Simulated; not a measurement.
# TbSbO4: from a guess to a relaxed structure, part 2 of 2

Where does this trial cell of TbSbO4 go when cell and atoms are let free?

DFT PBE, scalar-relativistic, plane waves, PAW; 4f electrons in the core of a trivalent norm-conserving potential.

## Step 4: Relaxation on the finer mesh

The end of the coarse run is made exact in the group found at a tolerance of 0.06 Å and reduced to its primitive cell.

Contents of input.yaml:

```yaml
crystal:
  lattice:
    - [3.7503654173, 0.0, 0.0]
    - [-1.8751827087, 3.2479117249, 0.0]
    - [0.0, 0.0, 5.9875706725]
  atoms:
    - { symbol: Tb, position: [0.0, 0.0, 0.5] }
    - { symbol: Sb, position: [0.0, 0.0, 0.0] }
    - { symbol: O, position: [0.3333333333, 0.6666666667, 0.2568858095] }
    - { symbol: O, position: [0.6666666667, 0.3333333333, 0.2568858095] }
    - { symbol: O, position: [0.6666666667, 0.3333333333, 0.7431141905] }
    - { symbol: O, position: [0.3333333333, 0.6666666667, 0.7431141905] }
basis:
  ecutwfc: 690
kpoints:
  mp_grid: { grid: [12, 12, 6] }
hamiltonian:
  xc: pbe
  pseudopotentials:
    kind: paw
    paw: { Tb: "pseudopotentials/pbe/nc/lanthanide_3plus/Tb.nc.paw" }
scf:
  occupations: { method: gaussian, width: 0.1 }
output:
  forces: true
  stress: true
  eigenvalues: true
  write_density: true
  write_potential: true
  elf: true
  volumetric_format: npy
relax:
  adjacent_minimum: "off"
  f_tol: 0.01
  max_steps: 80
  cell: { stress_tol: 0.05 }
```

Started as:

```sh
$ dft run input.yaml --threads 1 --pin off --max-ram 2560MiB --backend cpu --events-out ev --progress --plain --runs-dir out
```

Output:

```text
Warning: RAYON_NUM_THREADS=1 ignored (pool sized by the plan → 1); use --threads N
Tb: read from a norm-conserving record beside PAW files; such a site has no one-centre terms, and under a hybrid no exact exchange with its core (scaled_semilocal), whatever hamiltonian.pseudopotentials.frozen_core_exchange says
[... 10 set-up lines as earlier in the session ...]
Crystal: 6 atoms, lattice volume = 72.934 Å³
Basis set: ecut = 690 eV, 2941 PW (Γ), exchange–correlation on 72×72×108 points (8 copies of the dense FFT grid, shifted against one another)
Bands: 31, of which v1, the nominal top of the filled ones, is band 25 counted from 1 (24 counted from 0)
[... 1 set-up line as earlier in the session ...]
Space group: P6/mmm (ITA 191), of the structure as read, at distance tolerance 4.2e-5 Å
k-points: 76 of 864
[... 6 set-up lines as earlier in the session ...]
Initial density: superposition of atomic densities (chi_scale 0.1, normalization cell, long waves kept (reshape's long-wave potential 0.62 eV rms))
[... 2 set-up lines as earlier in the session ...]
SCF iter   1: F=—  HF=-9911.510045 eV  |F-HF|=—  |Δ(HF+E_count)|=         —  Δρ=6.19e-2  dr2=5.25e0  ethr=3.10e-3  ⟨swp⟩=6.0  Hψ=10885  notcnv=0
preconditioner: auto → Kerker (q_TF=auto, 2.562 Å⁻¹)  [metal: Δε(μ)=0.006 eV  Ē_g=12.512 eV  σ=0.100 eV  W_gap=0.03  n_scr=22 (ndim 8)  ℏωp=26.8 eV  f_vac=0.000  D(μ)=2.55/eV (n_scr^D=22)]
SCF iter   2: F=—  HF=-9910.525209 eV  |F-HF|=—  |Δ(HF+E_count)|=   9.85e-1  Δρ=3.53e-2  dr2=2.42e0  ethr=3.10e-3  ⟨swp⟩=2.8  Hψ=5132  notcnv=0  defer=87
SCF iter   3: F=—  HF=-9909.868282 eV  |F-HF|=—  |Δ(HF+E_count)|=   6.57e-1  Δρ=8.84e-3  dr2=2.51e-1  ethr=3.10e-3  ⟨swp⟩=4.2  Hψ=4977  notcnv=0  defer=87
SCF iter   4: F=—  HF=-9909.812872 eV  |F-HF|=—  |Δ(HF+E_count)|=   5.54e-2  Δρ=2.91e-3  dr2=1.20e-2  ethr=5.02e-4  ⟨swp⟩=3.1  Hψ=3898  notcnv=0  defer=87
SCF iter   5: F=—  HF=-9909.810997 eV  |F-HF|=—  |Δ(HF+E_count)|=   1.88e-3  Δρ=7.65e-4  dr2=1.53e-3  ethr=2.41e-5  ⟨swp⟩=2.4  Hψ=4232  notcnv=0  defer=86
SCF iter   6: F=—  HF=-9909.810723 eV  |F-HF|=—  |Δ(HF+E_count)|=   2.74e-4  Δρ=2.30e-4  dr2=4.88e-5  ethr=3.07e-6  ⟨swp⟩=2.3  Hψ=3242  notcnv=0  defer=86
SCF iter   7: F=—  HF=-9909.810711 eV  |F-HF|=—  |Δ(HF+E_count)|=   1.22e-5  Δρ=5.11e-5  dr2=2.77e-6  ethr=9.75e-8  ⟨swp⟩=2.9  Hψ=3939  notcnv=0  defer=86
SCF iter   8: F=—  HF=-9909.810711 eV  |F-HF|=—  |Δ(HF+E_count)|=   9.16e-8  Δρ=1.30e-5  dr2=1.18e-7  ethr=5.53e-9  ⟨swp⟩=2.7  Hψ=3388  notcnv=0  defer=86
SCF iter   9: F=-9909.810711 eV  HF=-9909.810711 eV  |F-HF|=2.46e-8  |Δ(HF+E_count)|=   1.09e-8  Δρ=5.88e-6  dr2=3.72e-8  ethr=2.00e-10  ⟨swp⟩=17.0  Hψ=19926  notcnv=0
SCF 1 converged in 9 iterations: F = -9909.810711 eV  dr2 = 3.72e-8
relax step   1: F+E_penalty+E_count = -9909.81071050 eV  Δ(F+E_penalty+E_count) = +0.000e0 eV  max|allowed force component| = 3.356e-2 eV/Å  Δτ_max = 0.0000 Å  P = -0.054 GPa  Ω = 72.934 Å³  (9 SCF iters, dr2 threshold 1.00e-7 eV, accepted)
Crystal: 6 atoms, lattice volume = 73.033 Å³
Basis set: ecut = 690 eV, 2977 PW (Γ), exchange–correlation on 72×72×108 points (8 copies of the dense FFT grid, shifted against one another)
[... 2 set-up lines as earlier in the session ...]
iter 1 solved again at ethr=2.28e-6 eV; its pass at ethr=3.10e-3 eV (dr2=1.14e-3 eV) is discarded
SCF iter   1: F=—  HF=-9909.809764 eV  |F-HF|=—  |Δ(HF+E_count)|=         —  Δρ=1.89e-3  dr2=1.22e-3  ethr=2.28e-6  ⟨swp⟩=2.9  Hψ=12389  notcnv=0
preconditioner: auto → Kerker (q_TF=auto, 2.561 Å⁻¹)  [metal: Δε(μ)=0.009 eV  Ē_g=16.779 eV  σ=0.100 eV  W_gap=0.05  n_scr=22 (ndim 8)  ℏωp=30.1 eV  f_vac=0.000  D(μ)=1.90/eV (n_scr^D=10)]
SCF iter   2: F=—  HF=-9909.809632 eV  |F-HF|=—  |Δ(HF+E_count)|=   1.32e-4  Δρ=9.52e-4  dr2=5.29e-4  ethr=2.28e-6  ⟨swp⟩=1.5  Hψ=2420  notcnv=0
SCF iter   3: F=—  HF=-9909.809535 eV  |F-HF|=—  |Δ(HF+E_count)|=   9.64e-5  Δρ=1.37e-4  dr2=6.54e-5  ethr=1.06e-6  ⟨swp⟩=1.9  Hψ=2815  notcnv=0
SCF iter   4: F=—  HF=-9909.809505 eV  |F-HF|=—  |Δ(HF+E_count)|=   3.01e-5  Δρ=5.60e-5  dr2=4.13e-6  ethr=1.31e-7  ⟨swp⟩=2.0  Hψ=3373  notcnv=0
SCF iter   5: F=—  HF=-9909.809505 eV  |F-HF|=—  |Δ(HF+E_count)|=   6.07e-7  Δρ=1.86e-5  dr2=3.81e-7  ethr=8.26e-9  ⟨swp⟩=2.1  Hψ=3428  notcnv=0
SCF iter   6: F=-9909.809505 eV  HF=-9909.809505 eV  |F-HF|=3.16e-9  |Δ(HF+E_count)|=   3.90e-8  Δρ=4.41e-6  dr2=1.42e-8  ethr=4.17e-10  ⟨swp⟩=11.8  Hψ=18194  notcnv=0
SCF 2 converged in 6 iterations: F = -9909.809505 eV  dr2 = 1.42e-8
relax step   2: F+E_penalty+E_count = -9909.80950480 eV  Δ(F+E_penalty+E_count) = +1.206e-3 eV  max|allowed force component| = 6.152e-2 eV/Å  Δτ_max = 0.0120 Å  P = -0.105 GPa  Ω = 73.033 Å³  energy of the carried Pulay correction = -4.608e-6 eV  (6 SCF iters, dr2 threshold 2.09e-7 eV, rejected (line search))
Crystal: 6 atoms, lattice volume = 72.939 Å³
Basis set: ecut = 690 eV, 2965 PW (Γ), exchange–correlation on 72×72×108 points (8 copies of the dense FFT grid, shifted against one another)
iter 1 solved again at ethr=9.06e-7 eV; its pass at ethr=3.10e-3 eV (dr2=4.53e-4 eV) is discarded
SCF iter   1: F=—  HF=-9909.811233 eV  |F-HF|=—  |Δ(HF+E_count)|=         —  Δρ=1.22e-3  dr2=4.82e-4  ethr=9.06e-7  ⟨swp⟩=2.9  Hψ=12352  notcnv=0
preconditioner: auto → Kerker (q_TF=auto, 2.562 Å⁻¹)  [metal: Δε(μ)=0.030 eV  Ē_g=16.793 eV  σ=0.100 eV  W_gap=0.17  n_scr=22 (ndim 8)  ℏωp=30.1 eV  f_vac=0.000  D(μ)=1.94/eV (n_scr^D=10)]
SCF iter   2: F=—  HF=-9909.811180 eV  |F-HF|=—  |Δ(HF+E_count)|=   5.29e-5  Δρ=6.15e-4  dr2=2.02e-4  ethr=9.06e-7  ⟨swp⟩=1.4  Hψ=2402  notcnv=0
SCF iter   3: F=—  HF=-9909.811144 eV  |F-HF|=—  |Δ(HF+E_count)|=   3.59e-5  Δρ=8.60e-5  dr2=2.42e-5  ethr=4.03e-7  ⟨swp⟩=2.0  Hψ=2880  notcnv=0
SCF iter   4: F=—  HF=-9909.811110 eV  |F-HF|=—  |Δ(HF+E_count)|=   3.45e-5  Δρ=3.50e-5  dr2=1.83e-6  ethr=4.84e-8  ⟨swp⟩=2.0  Hψ=3350  notcnv=0
SCF iter   5: F=—  HF=-9909.811121 eV  |F-HF|=—  |Δ(HF+E_count)|=   1.14e-5  Δρ=1.17e-5  dr2=1.58e-7  ethr=3.67e-9  ⟨swp⟩=2.1  Hψ=3415  notcnv=0
SCF iter   6: F=—  HF=-9909.811121 eV  |F-HF|=—  |Δ(HF+E_count)|=   1.04e-8  Δρ=2.84e-6  dr2=6.61e-9  ethr=3.17e-10  ⟨swp⟩=2.3  Hψ=3428  notcnv=0
SCF iter   7: F=—  HF=-9909.811121 eV  |F-HF|=—  |Δ(HF+E_count)|=   2.09e-9  Δρ=5.77e-7  dr2=2.44e-10  ethr=1.32e-11  ⟨swp⟩=2.8  Hψ=4169  notcnv=0
SCF iter   8: F=-9909.811121 eV  HF=-9909.811121 eV  |F-HF|=1.46e-11  |Δ(HF+E_count)|=  9.09e-12  Δρ=1.97e-7  dr2=2.58e-11  ethr=1.00e-12  ⟨swp⟩=8.0  Hψ=13624  notcnv=0
SCF 3 converged in 8 iterations: F = -9909.811121 eV  dr2 = 2.58e-11
relax step   3: F+E_penalty+E_count = -9909.81112139 eV  Δ(F+E_penalty+E_count) = -4.109e-4 eV  max|allowed force component| = 2.378e-3 eV/Å  Δτ_max = 0.0044 Å  P = -0.022 GPa  Ω = 72.939 Å³  energy of the carried Pulay correction = -2.375e-7 eV  (8 SCF iters, accepted)
[... 1 set-up line as earlier in the session ...]
iter 1 solved again at ethr=4.33e-8 eV; its pass at ethr=3.10e-3 eV (dr2=2.16e-5 eV) is discarded
SCF iter   1: F=—  HF=-9909.811133 eV  |F-HF|=—  |Δ(HF+E_count)|=         —  Δρ=1.57e-5  dr2=2.46e-9  ethr=4.33e-8  ⟨swp⟩=4.6  Hψ=18066  notcnv=0
eigensolver tolerance schedule: the retry pair's looser diagonalisation over-reported the residual by 8796.36 of it (diagonalisation noise at 0.14 of the residual, at the tolerance the schedule requests for it); recorded, not acted on — ethr = c·dr2/N_el stays at c = 1.0e-1
preconditioner: auto → Kerker (q_TF=auto, 2.562 Å⁻¹)  [metal: Δε(μ)=0.030 eV  Ē_g=16.792 eV  σ=0.100 eV  W_gap=0.17  n_scr=22 (ndim 8)  ℏωp=30.1 eV  f_vac=0.000  D(μ)=1.93/eV (n_scr^D=10)]
SCF iter   2: F=—  HF=-9909.811121 eV  |F-HF|=—  |Δ(HF+E_count)|=   1.14e-5  Δρ=7.94e-6  dr2=6.01e-10  ethr=4.92e-12  ⟨swp⟩=4.0  Hψ=6578  notcnv=0
iter 3 did not close the SCF: its close was put off for the readings that it lacked (scf_convergence_deferred on its scf_iter line)
SCF iter   3: F=-9909.811122 eV  HF=-9909.811122 eV  |F-HF|=2.40e-9  |Δ(HF+E_count)|=   4.79e-7  Δρ=5.90e-7  dr2=9.97e-12  ethr=1.20e-12  ⟨swp⟩=2.6  Hψ=3866  notcnv=0
iter 4 did not close the SCF: its close was put off for the readings that it lacked (scf_convergence_deferred on its scf_iter line)
SCF iter   4: F=-9909.811122 eV  HF=-9909.811122 eV  |F-HF|=0.00e0  |Δ(HF+E_count)|=   2.40e-9  Δρ=1.00e-7  dr2=2.60e-12  ethr=1.00e-12  ⟨swp⟩=1.0  Hψ=2357  notcnv=0
iter 5 did not close the SCF: its close was put off for the readings that it lacked (scf_convergence_deferred on its scf_iter line)
SCF iter   5: F=-9909.811122 eV  HF=-9909.811122 eV  |F-HF|=0.00e0  |Δ(HF+E_count)|=  5.46e-12  Δρ=1.10e-8  dr2=1.77e-13  ethr=1.00e-12  ⟨swp⟩=1.4  Hψ=2386  notcnv=0
iter 6 did not close the SCF: its close was put off for the readings that it lacked (scf_convergence_deferred on its scf_iter line)
SCF iter   6: F=-9909.811122 eV  HF=-9909.811122 eV  |F-HF|=1.82e-12  |Δ(HF+E_count)|=  3.64e-12  Δρ=1.53e-8  dr2=5.16e-14  ethr=1.00e-12  ⟨swp⟩=1.5  Hψ=2404  notcnv=0
SCF iter   7: F=-9909.811122 eV  HF=-9909.811122 eV  |F-HF|=1.82e-12  |Δ(HF+E_count)|=  1.82e-12  Δρ=5.14e-9  dr2=1.21e-14  ethr=1.00e-12  ⟨swp⟩=4.9  Hψ=9910  notcnv=0
SCF 4 converged in 7 iterations: F = -9909.811122 eV  dr2 = 1.21e-14
relax step   4: F+E_penalty+E_count = -9909.81112178 eV  Δ(F+E_penalty+E_count) = -3.863e-7 eV  max|allowed force component| = 2.377e-3 eV/Å  Δτ_max = 0.0000 Å  P = -0.022 GPa  Ω = 72.939 Å³  stress off target by 4.69e-2 GPa  SCF on the basis re-selected at this cell (its energy is not comparable with the rows above)  (7 SCF iters)
basis re-selected at this cell: Δ(F+E_penalty+E_count) = -3.863e-7 eV, ΔP = +0.000 GPa vs the last step (what re-selecting the basis moved, of the pressure what is left beyond the Pulay correction that the steps carried, after the strain that the cell walked since its last selection, with what the two solves' SCF thresholds leave and, on support functions, any second-order correction that the steps lacked; it is no measure of the basis error at this ecutwfc). This SCF's stress stands 4.69e-2 GPa from its target on what of the cell is left free (relax.cell.stress_tol is 5.00e-2 GPa) and its largest allowed force component is 2.38e-3 eV/Å (relax.f_tol is 1.00e-2 eV/Å): within both
SCF converged after 7 iterations
Free energy (F): -9909.811122 eV
Harris-Foulkes:  -9909.811122 eV  (|F-HF|=1.82e-12)
Internal energy: -9909.801455 eV  (E = F + TS)
E sigma→0 (E₀):  -9909.806288 eV
Entropy (-TS):   -0.009667 eV (-1.611 meV/atom)
Fermi energy:    11.847586 eV
--- Per-component energies (eV) ---
  E_band       = -155.978046
  E_kinetic    = 1175.038542
  E_local      = -2666.101296  (includes V_loc(G=0)·N_el)
  E_nonlocal   = 585.392204
  E_hartree    = 1022.533300
  E_xc         = -726.157834
  E_vxc        = -669.044260  (∫ρ·V_xc dr)
  E_paw        = -5200.169986  (= ΣΔE_a)
  E_vpaw       = -626.330879  (= ΣTr[D̂ρ^β])
  E_aug_tail   = 0.001044  (compensation charges beyond the density's cutoff)
  E_ewald      = -4100.337426
  E_smearing   = -0.009667  (= −TS)
  E_closure    = -0.000000  (closes the sum)
  Σ components = -9909.811122   (vs F -9909.811122, Δ=0.00e0)
--- Forces (eV/Å), atoms counted from 1 ---
  atom   1  Tb     0.00000000     0.00000000     0.00000000
  atom   2  Sb     0.00000000    -0.00000000     0.00000000
  atom   3  O     -0.00000000     0.00000000    -0.00237709
  atom   4  O      0.00000000    -0.00000000    -0.00237709
  atom   5  O      0.00000000    -0.00000000     0.00237709
  atom   6  O     -0.00000000     0.00000000     0.00237709
  max |Σ_I F_I| component: 1.48e-16 eV/Å
--- Stress (GPa, compression-positive) ---
       -0.046887      -0.000000      -0.000000
       -0.000000      -0.046887       0.000000
       -0.000000       0.000000       0.029205
  P = ⅓ Tr σ = -0.0215 GPa (-0.215 kbar)
--- Band table (eV; the first three rows and the last of 76) ---
  k-point 0: bands = ["-33.5840", "-18.1087", "-18.0522", "-18.0522", "-18.0366", "-18.0366", "-10.8694", "-10.0356", "-10.0356", "-7.6528", "-6.4409", "-3.7593", "-3.5048", "2.0709", "6.9515", "6.9515", "7.6871", "7.6871", "8.4462", "8.4481", "9.8367", "10.0838", "10.0838", "10.0961", "10.0961", "11.2368", "13.6188", "14.2282", "16.1301", "16.1301", "16.4281"]
  k-point 1: bands = ["-33.5839", "-18.1105", "-18.0522", "-18.0522", "-18.0366", "-18.0366", "-10.8764", "-10.0353", "-10.0353", "-7.5841", "-6.5071", "-3.7442", "-3.5213", "2.1735", "6.9769", "6.9769", "7.5838", "7.6535", "7.6535", "9.2068", "9.6986", "9.6986", "9.9207", "10.5204", "10.5204", "11.1356", "12.8579", "15.1233", "16.1048", "16.1048", "16.4726"]
  k-point 2: bands = ["-33.5837", "-18.1140", "-18.0522", "-18.0522", "-18.0367", "-18.0367", "-10.8901", "-10.0347", "-10.0347", "-7.4139", "-6.6722", "-3.7040", "-3.5643", "2.4033", "6.8096", "7.0366", "7.0366", "7.5775", "7.5775", "9.4318", "9.4318", "9.8674", "10.1520", "10.8684", "10.8684", "10.8705", "11.9761", "16.0511", "16.0511", "16.2615", "16.5639"]
  k-point 75: bands = ["-33.5569", "-18.1043", "-18.0465", "-18.0465", "-18.0426", "-18.0426", "-10.4780", "-10.4557", "-10.4557", "-5.7035", "-5.7035", "-5.3344", "-5.3344", "2.4704", "5.0085", "7.6820", "7.6820", "8.6743", "8.6743", "8.7273", "8.9720", "8.9720", "9.6567", "9.6567", "12.2231", "12.6554", "12.6751", "15.1842", "15.1842", "17.8337", "17.8337"]
--- Relaxed structure (3 steps of the walk, 2 accepted, 1 SCFs on fresh bases) ---
  F+E_penalty+E_count = -9909.81112178 eV   max|allowed force component| = 2.377e-3 eV/Å   (the final SCF, on the basis selected at the relaxed cell)
  cell:  # Å, volume = 72.9389 Å³
    - [3.7485297216645734, 2.8853410508936362e-11, 3.8890896563597385e-20]
    - [-1.8742648608572743, 3.246321965788105, -1.944544828205789e-20]
    - [6.209048073441043e-20, 9.200125079742204e-35, 5.993856983572559]
  atoms:
    - { symbol: Tb, position: [1.504632769052528e-35, 1.1324172343279283e-36, 0.5000000000000001] }
    - { symbol: Sb, position: [1.5318116864827323e-35, 1.7500993622106827e-36, -4.8286791946749724e-20] }
    - { symbol: O, position: [0.33333333333333337, 0.6666666666666666, 0.2576204739212709] }
    - { symbol: O, position: [0.6666666666666666, 0.3333333333333333, 0.2576204739212709] }
    - { symbol: O, position: [0.6666666666666666, 0.3333333333333333, 0.7423795260787291] }
    - { symbol: O, position: [0.33333333333333337, 0.6666666666666666, 0.7423795260787291] }
```

Run time: 89 s. Hardware: 1 thread of Arm Neoverse V1, shared host; peak memory 0.56 GiB.

The steps of the relaxation:

```csv
step,energy from step 1 (eV/cell),largest force component (eV/Å),pressure (GPa),volume (Å³)
1,0.0000,0.0336,-0.05,72.93
2,0.0012,0.0615,-0.10,73.03
3,-0.0004,0.0024,-0.02,72.94
4,-0.0004,0.0024,-0.02,72.94
```

Step 1 is the start. Step 4 repeats the geometry before it on a plane-wave basis chosen anew for that cell, so its energy need not be comparable with the rows above. Step 2 was tried and not accepted.

|  | before | after | change |
| --- | --- | --- | --- |
| a (Å) | 3.750 | 3.749 | 0.0 % |
| b (Å) | 3.750 | 3.749 | 0.0 % |
| c (Å) | 5.988 | 5.994 | +0.1 % |
| volume (Å³/atom) | 12.16 | 12.16 | 0.0 % |
| shortest distance (Å) | 2.165 | 2.164 | 0.0 % |
| space group (0.01 Å) | P6/mmm | P6/mmm | same |

The run keeps the 24 symmetry operations of the start, so it could not have lowered the symmetry.

Density in a lattice plane of the grid's cell (edges 3.75 and 5.99 Å, at 0.000 of the third edge), which holds Tb and Sb.

Values in e/Å³, 12 rows by 8 columns:
```
 6.11  2.25  0.41  0.13  0.09  0.13  0.41  2.25
 0.53  0.38  0.21  0.18  0.20  0.18  0.21  0.38
 0.18  0.16  0.16  0.24  0.31  0.24  0.16  0.16
 0.60  0.36  0.17  0.19  0.24  0.19  0.17  0.36
 2.55  2.17  0.47  0.12  0.11  0.12  0.47  2.17
 0.43  2.52  0.86  0.10  0.06  0.10  0.86  2.52
 2.55  2.17  0.47  0.12  0.11  0.12  0.47  2.17
 0.60  0.36  0.17  0.19  0.24  0.19  0.17  0.36
 0.18  0.16  0.16  0.24  0.31  0.24  0.16  0.16
 0.53  0.38  0.21  0.18  0.20  0.18  0.21  0.38
 6.11  2.25  0.41  0.13  0.09  0.13  0.41  2.25
22.98  7.02  0.65  0.13  0.07  0.13  0.65  7.02
```
Columns run along the first of these edges and rows up along the second, over one cell in 8 and 12 even steps from the bottom left corner. Atoms in the plane (fractional): Tb at (0.00, 0.50), Sb at (0.00, 1.00).

ELF in the same plane.

Ten even steps from '0' (0.00) to '9' (0.87):
```
0013331000133310
1234321000123432
4443211000112344
4432111111111234
1111111111111111
1100011111110001
7752101111101257
9997300010003799
3699610000016996
0179720000027971
3699610000016996
9997300010003799
7752101111101257
1100011111110001
1111111111111111
4432111111111234
4443211000112344
1234321000123432
0013331000133310
0003431000134300
```
Columns run along the first of these edges and rows up along the second, over one cell in 16 and 20 even steps from the bottom left corner. Atoms in the plane (fractional): Tb at (0.00, 0.50), Sb at (0.00, 1.00).

Both are smooth fields of the valence electrons: close to the nuclei they are not physical.

Maxima of ELF outside the ion cores: 0.86 beside O, off the lines to its neighbours, 0.6 Å from O.

## Step 5: Variant: ecutwfc 22.0 Ry

Contents of input.yaml:

```yaml
crystal:
  lattice:
    - [3.7485297217, 0.0, 0.0]
    - [-1.8742648609, 3.2463219658, 0.0]
    - [0.0, 0.0, 5.9938569836]
  atoms:
    - { symbol: Tb, position: [0.0, 0.0, 0.5] }
    - { symbol: Sb, position: [0.0, 0.0, 0.0] }
    - { symbol: O, position: [0.3333333333, 0.6666666667, 0.2576204739] }
    - { symbol: O, position: [0.6666666667, 0.3333333333, 0.2576204739] }
    - { symbol: O, position: [0.6666666667, 0.3333333333, 0.7423795261] }
    - { symbol: O, position: [0.3333333333, 0.6666666667, 0.7423795261] }
basis:
  ecutwfc: "22.0 Ry"
kpoints:
  mp_grid: { grid: [12, 12, 6] }
hamiltonian:
  xc: pbe
  pseudopotentials:
    kind: paw
    paw: { Tb: "pseudopotentials/pbe/nc/lanthanide_3plus/Tb.nc.paw" }
scf:
  occupations: { method: gaussian, width: 0.1 }
output:
  forces: true
  eigenvalues: true
  stress: true
```

Started as:

```sh
$ dft run input.yaml --threads 1 --pin off --max-ram 2560MiB --backend cpu --events-out ev --progress --plain --runs-dir out
```

Output, shortened:

```text
Warning: basis.ecutwfc = 299.325248705868 eV is below the records' recommended 680.284656 eV, and the density's cutoff is lower with it unless basis.ecutrho_ratio is high enough to keep the records' density cutoff: compare with a run at a higher cutoff
Warning: RAYON_NUM_THREADS=1 ignored (pool sized by the plan → 1); use --threads N
Tb: read from a norm-conserving record beside PAW files; such a site has no one-centre terms, and under a hybrid no exact exchange with its core (scaled_semilocal), whatever hamiltonian.pseudopotentials.frozen_core_exchange says
[...]
[... 5 set-up lines as earlier in the session ...]
[...]
Crystal: 6 atoms, lattice volume = 72.939 Å³
[...]
k-points: 76 of 864
[...]
SCF iter   1: F=—  HF=-9907.467862 eV  |F-HF|=—  |Δ(HF+E_count)|=         —  Δρ=6.49e-2  dr2=5.27e0  ethr=3.10e-3  ⟨swp⟩=6.5  Hψ=11234  notcnv=0
[...]
SCF iter  10: F=-9905.749323 eV  HF=-9905.749323 eV  |F-HF|=2.54e-9  |Δ(HF+E_count)|=   3.24e-8  Δρ=2.40e-6  dr2=6.63e-9  ethr=2.00e-10  ⟨swp⟩=12.2  Hψ=13056  notcnv=0
[...]
SCF converged after 10 iterations
Free energy (F): -9905.749323 eV
[...]
E sigma→0 (E₀):  -9905.744544 eV
Entropy (-TS):   -0.009558 eV (-1.593 meV/atom)
Fermi energy:    11.865239 eV
[...]
--- Forces (eV/Å), atoms counted from 1 ---
  atom   1  Tb    -0.00000000     0.00000000     0.00000000
  atom   2  Sb    -0.00000000    -0.00000000     0.00000000
  atom   3  O     -0.00000000    -0.00000000    -0.08652528
  atom   4  O      0.00000000     0.00000000    -0.08652528
  atom   5  O      0.00000000     0.00000000     0.08652528
  atom   6  O     -0.00000000    -0.00000000     0.08652528
[...]
--- Stress (GPa, compression-positive) ---
        1.069903      -0.000000       0.000000
       -0.000000       1.069903      -0.000000
        0.000000      -0.000000       1.655382
  P = ⅓ Tr σ = 1.2651 GPa (12.651 kbar)
--- Band table (eV; the first three rows and the last of 76) ---
[...]
```

It took 8 s on 1 thread of Arm Neoverse V1, shared host; peak memory 0.34 GiB.

```
    run     ending    energy change  pressure (GPa)  gap (eV)  force (eV/Å)  cycles  time
 step 4  converged                0             0.0      0.00          0.00       -  89 s
variant  converged  +677.0 meV/atom             1.3      0.00          0.09      10   8 s
```

Changing the cutoff moves the energy by +677.0 meV/atom, and the pressure goes from 0.0 to 1.3 GPa and the largest force goes from 0.00 to 0.09 eV/Å. The lower cutoff gives the higher energy: the smaller basis describes the state less well. The log warns that the cutoff is under what these potentials recommend, so the shift is basis error. The variant is not converged in its settings.

## Step 6: Outcome

The summary covers parts 1 to 2. Changes of volume or cell count from the first structure of part 1.

| quantity | value |
| --- | --- |
| symmetry at the end (tolerance 0.05 Å) | space group P6/mmm (No. 191) |
| conventional cell | a = 3.749 Å, b = 3.749 Å, c = 5.994 Å, α = 90.00°, β = 90.00°, γ = 120.00° |
| volume | 12.16 Å³/atom |
| energy over the elements (uncorrected; H, N, O, F and Cl as molecules) | -0.83 eV/atom |
| gap on the mesh | none (metal) |

In words: The space group P6/mmm (No. 191) is kept, and the volume per atom shrinks by 18.8 % from the first guess. A negative formation energy is needed for stability but isn't enough; other structures and compounds were not set against it here. No finished test with a distortion of lower symmetry is shown, so the end may be a saddle point. Spin-orbit coupling is left out for Sb, Tb. The lanthanide's 4f electrons sit in the core of its potential, so it is trivalent by construction and shows no f bands or moments.

